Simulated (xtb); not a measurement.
**TiCl4 (titanium tetrachloride): GFN2-xTB (ALPB ethylacetate)**

What is the bond dissociation energy of TiCl4 (titanium tetrachloride) at GFN2-xTB (ALPB ethylacetate)? 

The calculation is run with xtb 6.7.1 later snapshot.

**1. The system as given**

TiCl4 has 5 atoms, charge 0, and is taken as a singlet. As SMILES, `[Cl][Ti]([Cl])([Cl])[Cl]`. The shape comes from GFN2-xTB, which is rough for such elements, and wasn't checked as a minimum. The run starts from this shape.

Bond lengths: Cl1–Ti2 2.111 Å, Ti2–Cl3 2.112 Å, Ti2–Cl4 2.111 Å, Ti2–Cl5 2.111 Å. Angles: Cl1–Ti2–Cl3 109.5°, Cl1–Ti2–Cl4 109.5°, Cl1–Ti2–Cl5 109.5°, Cl3–Ti2–Cl4 109.4°, Cl3–Ti2–Cl5 109.5°, Cl4–Ti2–Cl5 109.5°.

**2. A geometry optimisation at GFN2-xTB (ALPB ethylacetate)**

mol.coord

```
$coord
     -1.890500912337     -0.127934458637      3.511319009428  cl
     -0.000453534270      0.000718095927      0.000056691784  ti
      3.229995481255     -2.337458935333      0.142919986805  cl
     -2.446911872472     -1.288207401896     -2.875596243843  cl
      1.107870837823      3.752882699939     -0.778699444175  cl
$end
```

The run is started by

```sh
xtb mol.coord -o --alpb ethylacetate | tee out.txt
```

Standard output:

```text
[...]
      * Solvation model:               ALPB
        Solvent                        ethylacetate
[...]
        Solvent mass                       7.2106E+01 g/mol
[...]
          :  # basis functions                  50          :
[...]
          :  # electrons                        32          :
[...]
          :  Hamiltonian                  GFN2-xTB          :
[...]
          :  net charge                          0          :
          :  unpaired electrons                  0          :
[...]
         ::                     SUMMARY                     ::
         :::::::::::::::::::::::::::::::::::::::::::::::::::::
         :: total energy             -20.061831652104 Eh    ::
         :: w/o Gsasa/hb/shift       -20.052831674767 Eh    ::
         :: gradient norm              0.000103880080 Eh/a0 ::
         :: HOMO-LUMO gap              2.986214598546 eV    ::
         ::.................................................::
         :: SCC energy               -20.103088493435 Eh    ::
         :: -> isotropic ES            0.049932738490 Eh    ::
         :: -> anisotropic ES         -0.000230140009 Eh    ::
         :: -> anisotropic XC          0.000012385595 Eh    ::
         :: -> dispersion             -0.005919307225 Eh    ::
         :: -> Gsolv                  -0.009360528143 Eh    ::
         ::    -> Gelec               -0.000360550806 Eh    ::
         ::    -> Gsasa               -0.011418774044 Eh    ::
         ::    -> Ghb                  0.000000000000 Eh    ::
         ::    -> Gshift               0.002418796707 Eh    ::
[...]
          | TOTAL ENERGY              -20.061831652104 Eh   |
          | GRADIENT NORM               0.000103880080 Eh/α |
          | HOMO-LUMO GAP               2.986214598546 eV   |
           -------------------------------------------------
[...]
```

Standard error:

```text
normal termination of xtb
```

It took 0.05 s on 1 thread of Arm Neoverse V1, shared host.

Step by step:

```csv
step,energy from the first frame kept (eV)
0,0.0000
1,-0.0002
2,-0.0003
```

After the run. Bond lengths: Cl1–Ti2 2.115 Å, Ti2–Cl3 2.115 Å, Ti2–Cl4 2.115 Å, Ti2–Cl5 2.115 Å. Angles: Cl1–Ti2–Cl3 109.5°, Cl1–Ti2–Cl4 109.5°, Cl1–Ti2–Cl5 109.5°, Cl3–Ti2–Cl4 109.5°, Cl3–Ti2–Cl5 109.5°, Cl4–Ti2–Cl5 109.5°.

**3. The Cl atom: the energy at GFN2-xTB (ALPB ethylacetate)**

mol.coord

```
$coord
     -1.890500912337     -0.127934458637      3.511319009428  cl
$end
```

The run is started by

```sh
xtb mol.coord --alpb ethylacetate --sp --gfn 2 --chrg 0 --uhf 1 > out.txt
```

Standard output:

```text
[...]
      * Solvation model:               ALPB
        Solvent                        ethylacetate
[...]
        Solvent mass                       7.2106E+01 g/mol
[...]
          :  # basis functions                  10          :
[...]
          :  # electrons                         7          :
[...]
          :  Hamiltonian                  GFN2-xTB          :
[...]
          :  net charge                          0          :
          :  unpaired electrons                  1          :
[...]
         ::                     SUMMARY                     ::
         :::::::::::::::::::::::::::::::::::::::::::::::::::::
         :: total energy              -4.483760579536 Eh    ::
         :: w/o Gsasa/hb/shift        -4.482525134961 Eh    ::
         :: gradient norm              0.000000000000 Eh/a0 ::
         :: HOMO-LUMO gap             12.433419999365 eV    ::
         ::.................................................::
         :: SCC energy                -4.483760579536 Eh    ::
         :: -> isotropic ES            0.000000000000 Eh    ::
         :: -> anisotropic ES          0.000000000000 Eh    ::
         :: -> anisotropic XC         -0.000000000000 Eh    ::
         :: -> dispersion              0.000000000000 Eh    ::
         :: -> Gsolv                  -0.001235444575 Eh    ::
         ::    -> Gelec               -0.000000000000 Eh    ::
         ::    -> Gsasa               -0.003654241282 Eh    ::
         ::    -> Ghb                  0.000000000000 Eh    ::
         ::    -> Gshift               0.002418796707 Eh    ::
[...]
          | TOTAL ENERGY               -4.483760579536 Eh   |
          | GRADIENT NORM               0.000000000000 Eh/α |
          | HOMO-LUMO GAP              12.433419999365 eV   |
           -------------------------------------------------
[...]
```

Standard error:

```text
normal termination of xtb
```

It took 0.022 s on 1 thread of Arm Neoverse V1, shared host.

**4. TiCl3: a geometry optimisation at GFN2-xTB (ALPB ethylacetate)**

input.inp

```
$chrg 0
$spin 1
$end
```

coord

```
$coord
     -0.000453534270      0.000718095927      0.000056691784  ti
      3.229995481255     -2.337458935333      0.142919986805  cl
     -2.446911872472     -1.288207401896     -2.875596243843  cl
      1.107870837823      3.752882699939     -0.778699444175  cl
$end
```

The run is started by

```sh
xtb coord -I input.inp --opt --alpb ethylacetate > xtb.out 2> xtb.err
```

Standard output:

```text
[...]
      * Solvation model:               ALPB
        Solvent                        ethylacetate
[...]
        Solvent mass                       7.2106E+01 g/mol
[...]
          :  # basis functions                  40          :
[...]
          :  # electrons                        25          :
[...]
          :  Hamiltonian                  GFN2-xTB          :
[...]
          :  net charge                          0          :
          :  unpaired electrons                  1          :
[...]
         ::                     SUMMARY                     ::
         :::::::::::::::::::::::::::::::::::::::::::::::::::::
         :: total energy             -15.398383673614 Eh    ::
         :: w/o Gsasa/hb/shift       -15.389901173043 Eh    ::
         :: gradient norm              0.000120557160 Eh/a0 ::
         :: HOMO-LUMO gap              0.579232024158 eV    ::
         ::.................................................::
         :: SCC energy               -15.427696393561 Eh    ::
         :: -> isotropic ES            0.034072464399 Eh    ::
         :: -> anisotropic ES          0.000471715639 Eh    ::
         :: -> anisotropic XC         -0.000603801287 Eh    ::
         :: -> dispersion             -0.003965588437 Eh    ::
         :: -> Gsolv                  -0.009828147174 Eh    ::
         ::    -> Gelec               -0.001345646603 Eh    ::
         ::    -> Gsasa               -0.010901297278 Eh    ::
         ::    -> Ghb                  0.000000000000 Eh    ::
         ::    -> Gshift               0.002418796707 Eh    ::
[...]
          | TOTAL ENERGY              -15.398383673614 Eh   |
          | GRADIENT NORM               0.000120557160 Eh/α |
          | HOMO-LUMO GAP               0.579232024158 eV   |
           -------------------------------------------------
[...]
```

Standard error:

```text
normal termination of xtb
```

Run time: 0.05 s. Hardware: 1 thread of Arm Neoverse V1, shared host.

Step by step:

```csv
step,energy from the first frame kept (eV)
0,0.0000
1,-0.0306
2,-0.0398
3,-0.0401
4,-0.0401
```

After the run. Bond lengths: Ti1–Cl2 2.123 Å, Ti1–Cl3 2.123 Å, Ti1–Cl4 2.123 Å. Angles: Cl2–Ti1–Cl3 114.6°, Cl2–Ti1–Cl4 114.7°, Cl3–Ti1–Cl4 114.7°.

**5. Summary of results**

At GFN2-xTB (ALPB ethylacetate):

| quantity | value |
| --- | --- |
| run 1, GFN2-xTB: total energy at the end | -20.06183 Eh |
| run 1, GFN2-xTB: dipole moment | 0.00 D |
| run 1, GFN2-xTB: HOMO energy | -12.57 eV |
| run 1, GFN2-xTB: LUMO energy | -9.58 eV |
| run 1, GFN2-xTB: HOMO–LUMO gap | 2.99 eV |
| run 1, GFN2-xTB: dispersion energy | -15.54 kJ/mol |
| run 1, GFN2-xTB: solvent term in the energy | -24.6 kJ/mol |
| run 1, GFN2-xTB: mean polarisability (D4 model) | 88.0 bohr³ |
| Cl atom: total energy | -4.48376 Eh |
| Cl atom: dipole moment | 0.00 D |
| Cl atom: HOMO energy (partly filled) | -12.67 eV |
| Cl atom: LUMO energy | -0.24 eV |
| Cl atom: solvent term in the energy | -3.2 kJ/mol |
| Cl atom: mean polarisability (D4 model) | 14.7 bohr³ |
| TiCl3: total energy at the end | -15.39838 Eh |
| TiCl3: dipole moment | 1.95 D |
| TiCl3: HOMO energy (partly filled) | -9.58 eV |
| TiCl3: LUMO energy | -9.00 eV |
| TiCl3: dispersion energy | -10.41 kJ/mol |
| TiCl3: solvent term in the energy | -25.8 kJ/mol |
| TiCl3: mean polarisability (D4 model) | 82.7 bohr³ |
| dissociation energy into Cl3Ti and Cl (relaxed fragments, no zero-point term) | 4.890 eV |

What this shows: The method runs without spin polarisation, so open shells lack the exchange term that lowers high spin: such energies come out too high. The dissociation energy into Cl3Ti and Cl (relaxed fragments, no zero-point term) is 4.89 eV (472 kJ/mol). The optimisation (run 1, GFN2-xTB) took 3 steps and changed the energy by -0.000 eV. Mulliken charges (run 1, GFN2-xTB) run from -0.23 on Cl1 to +0.90 on Ti2. The optimisation (TiCl3) took 5 steps and changed the energy by -0.040 eV. Mulliken charges (TiCl3) run from -0.24 on Cl4 to +0.71 on Ti1.
